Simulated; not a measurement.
# RPA@PBE0/def2-SVPD run of CClF3 (SMILES FC(F)(F)Cl)

Aim: the electronic atomisation energy of CClF3 at RPA@PBE0/def2-SVPD, from 4 runs. 

Program for the calculation: unnamed code.

54 further runs of the same task are left out: 9 that didn't finish, 45 set aside as unsound or not needed.

## (1) The molecule

CClF3: 5 atoms, total charge 0, spin state singlet. SMILES: `FC(F)(F)Cl`. Geometry: relaxed at PBE0-D4/def2-TZVP.

Bond lengths: F1–C2 1.322 Å, C2–F3 1.322 Å, C2–F4 1.322 Å, C2–Cl5 1.756 Å. Angles: F1–C2–F3 108.7°, F1–C2–F4 108.7°, F1–C2–Cl5 110.2°, F3–C2–F4 108.7°, F3–C2–Cl5 110.2°, F4–C2–Cl5 110.2°.

## (2) The energy at RPA@PBE0/def2-SVPD

Input file job.yaml:

```yaml
crystal:
  periodic: [false, false, false]
  atoms:
    - {symbol: F, position_ang: [0.213700, 0.019100, 1.326100]}
    - {symbol: C, position_ang: [-0.002200, -0.082500, 0.026100]}
    - {symbol: F, position_ang: [-1.249600, -0.474600, -0.167100]}
    - {symbol: F, position_ang: [0.811700, -0.999000, -0.468500]}
    - {symbol: Cl, position_ang: [0.276300, 1.463300, -0.758000]}
basis:
  gaussian:
    orbitals: def2-SVPD
magnetization:
  spin_polarized: false
  initial_magnetization: 0
hamiltonian:
  xc: {name: PBE0}
correlation:
  method: rpa
  frozen_orbitals: {C: 1, Cl: 5, F: 1}
accuracy: high
```

Launch:

```
$ dft run job.yaml --threads 1 --pin off --max-ram 3480MiB --events-out events.jsonl --progress --plain --runs-dir runs
```

What it wrote:

```text
Warning: RAYON_NUM_THREADS=1 ignored (pool sized by the plan → 1); use --threads N
Functional definition: PBE0
  name "PBE0"
  parameter a = 0.25
  parameter kappa = 0.804
  parameter beta = 0.06672455060314922
  exchange = (1 - a)*pbe_x(kappa = kappa, mu = beta*pi^2/3) + a*exact_x
  correlation = pbe_c(beta = beta)
2299 factors; integrals over basis functions are off by at most 3.4e-9 eV
mean field evaluation 1: about -21684.5443 eV, gradient 4.1e1 eV
mean field evaluation 2: about -21684.6933 eV, gradient 4.1e1 eV
mean field evaluation 4: about -21687.1264 eV, gradient 2.0e0 eV
mean field evaluation 8: about -21687.1407 eV, gradient 4.6e-2 eV
mean field evaluation 16: about -21687.1407 eV, gradient 8.0e-6 eV
mean field -21687.14065949 eV, -796.9877191642 hartree, gradient 9.2e-8 eV, S^2 0.000000; 0 other end points of the search recorded, 0 dependent functions left out
9 core orbitals not correlated: weight in the atoms' cores, before any rotation towards them, 1.000 or more for the frozen orbitals, at most 0.000 for the correlated occupied ones
reference -21640.18897308 eV, -795.2622765137 hartree; 16, 16 occupied and 91, 91 virtual orbitals, 2299 factors
Total energy: -21671.73975680 eV, -796.4217464294 hartree
```

It took 17 s on 1 thread of Arm Neoverse V1, shared host; peak memory 0.42 GiB.

## (3) The C atom at the same level

Input file job.yaml:

```yaml
crystal:
  periodic: [false, false, false]
  atoms:
    - {symbol: C, position_ang: [0.000000, 0.000000, 0.000000]}
basis:
  gaussian:
    orbitals: def2-SVPD
magnetization:
  spin_polarized: true
  initial_magnetization: 2
hamiltonian:
  xc: pbe0
correlation:
  method: rpa
  frozen_orbitals: {C: 1}
accuracy: high
```

Run the same way, it converges to -37.75943 Eh (log not shown).

## (4) The Cl atom, same level

Input file run.yaml:

```yaml
crystal:
  periodic: [false, false, false]
  atoms:
    - {symbol: Cl, position_ang: [0.000000, 0.000000, 0.000000]}
basis:
  gaussian:
    orbitals: def2-SVPD
magnetization:
  spin_polarized: true
  initial_magnetization: 1
correlation:
  method: rpa
  frozen_orbitals: {Cl: 5}
accuracy: high
hamiltonian:
  xc: {name: PBE0}
```

Launch:

```
$ dft run run.yaml --threads 1 --pin off --max-ram 3480MiB --events-out events.jsonl --progress --plain --runs-dir runs
```

What it wrote, cut to the lines that bear on the results:

```text
Warning: RAYON_NUM_THREADS=1 ignored (pool sized by the plan → 1); use --threads N
[... 2 set-up lines as earlier in the session ...]
[...]
222 factors; integrals over basis functions are off by at most 2.5e-9 eV
[...]
mean field -12513.06052595 eV, -459.8464926716 hartree, gradient 5.7e-9 eV, S^2 0.752809; 0 other end points of the search recorded, 0 dependent functions left out
5 core orbitals not correlated: weight in the atoms' cores, before any rotation towards them, 1.000 or more for the frozen orbitals, at most 0.000 for the correlated occupied ones
reference -12498.81484939 eV, -459.3229737141 hartree; 4, 3 occupied and 18, 19 virtual orbitals, 222 factors
Total energy: -12503.99919544 eV, -459.5134949173 hartree
```

Run time: 1.1 s. Hardware: 1 thread of Arm Neoverse V1, shared host; peak memory 0.089 GiB.

## (5) The F atom, same level

Input file in.yaml:

```yaml
crystal:
  periodic: [false, false, false]
  atoms:
    - {symbol: F, position_ang: [0.000000, 0.000000, 0.000000]}
basis:
  gaussian:
    orbitals: def2-SVPD
correlation:
  method: rpa
  frozen_orbitals: {F: 1}
accuracy: high
magnetization:
  spin_polarized: true
  initial_magnetization: 1
hamiltonian:
  xc: {name: PBE0}
```

Launch:

```
$ dft run in.yaml --threads 1 --pin off --max-ram 3480MiB --events-out events.jsonl --progress --plain --runs-dir runs
```

What it wrote, cut to the lines that bear on the results:

```text
Warning: RAYON_NUM_THREADS=1 ignored (pool sized by the plan → 1); use --threads N
[... 7 set-up lines as earlier in the session ...]
194 factors; integrals over basis functions are off by at most 1.8e-9 eV
mean field evaluation 1: about -2709.0846 eV, gradient 4.7e0 eV
mean field evaluation 2: about -2709.0845 eV, gradient 4.7e0 eV
mean field evaluation 4: about -2709.1506 eV, gradient 1.1e0 eV
mean field evaluation 8: about -2709.1542 eV, gradient 3.6e-4 eV
mean field -2709.15418534 eV, -99.5595799804 hartree, gradient 5.2e-8 eV, S^2 0.751618; 0 other end points of the search recorded, 0 dependent functions left out
1 core orbitals not correlated: weight in the atoms' cores, before any rotation towards them, 1.000 or more for the frozen orbitals, at most 0.000 for the correlated occupied ones
reference -2701.74132334 eV, -99.2871623266 hartree; 4, 3 occupied and 18, 19 virtual orbitals, 194 factors
Total energy: -2707.74148119 eV, -99.5076640607 hartree
```

Wall time 0.44 s (1 thread of Arm Neoverse V1, shared host).

## (6) Summary of results

At RPA@PBE0/def2-SVPD, 9 core orbitals frozen:

```
                                  quantity          value
                    molecule: total energy  -796.42175 Eh
molecule: RPA correlation energy (valence)    -1159.5 mEh
                      C atom: total energy   -37.75943 Eh
  C atom: RPA correlation energy (valence)     -114.7 mEh
 C atom: ⟨S²⟩ of the reference determinant          2.004
                     Cl atom: total energy  -459.51349 Eh
 Cl atom: RPA correlation energy (valence)     -190.5 mEh
Cl atom: ⟨S²⟩ of the reference determinant          0.753
                      F atom: total energy   -99.50766 Eh
  F atom: RPA correlation energy (valence)     -220.5 mEh
 F atom: ⟨S²⟩ of the reference determinant          0.752
             electronic atomisation energy      17.030 eV
```

What this shows: Taking the molecule apart into free atoms costs 17.03 eV (1643 kJ/mol), before zero-point energy and without spin-orbit coupling.
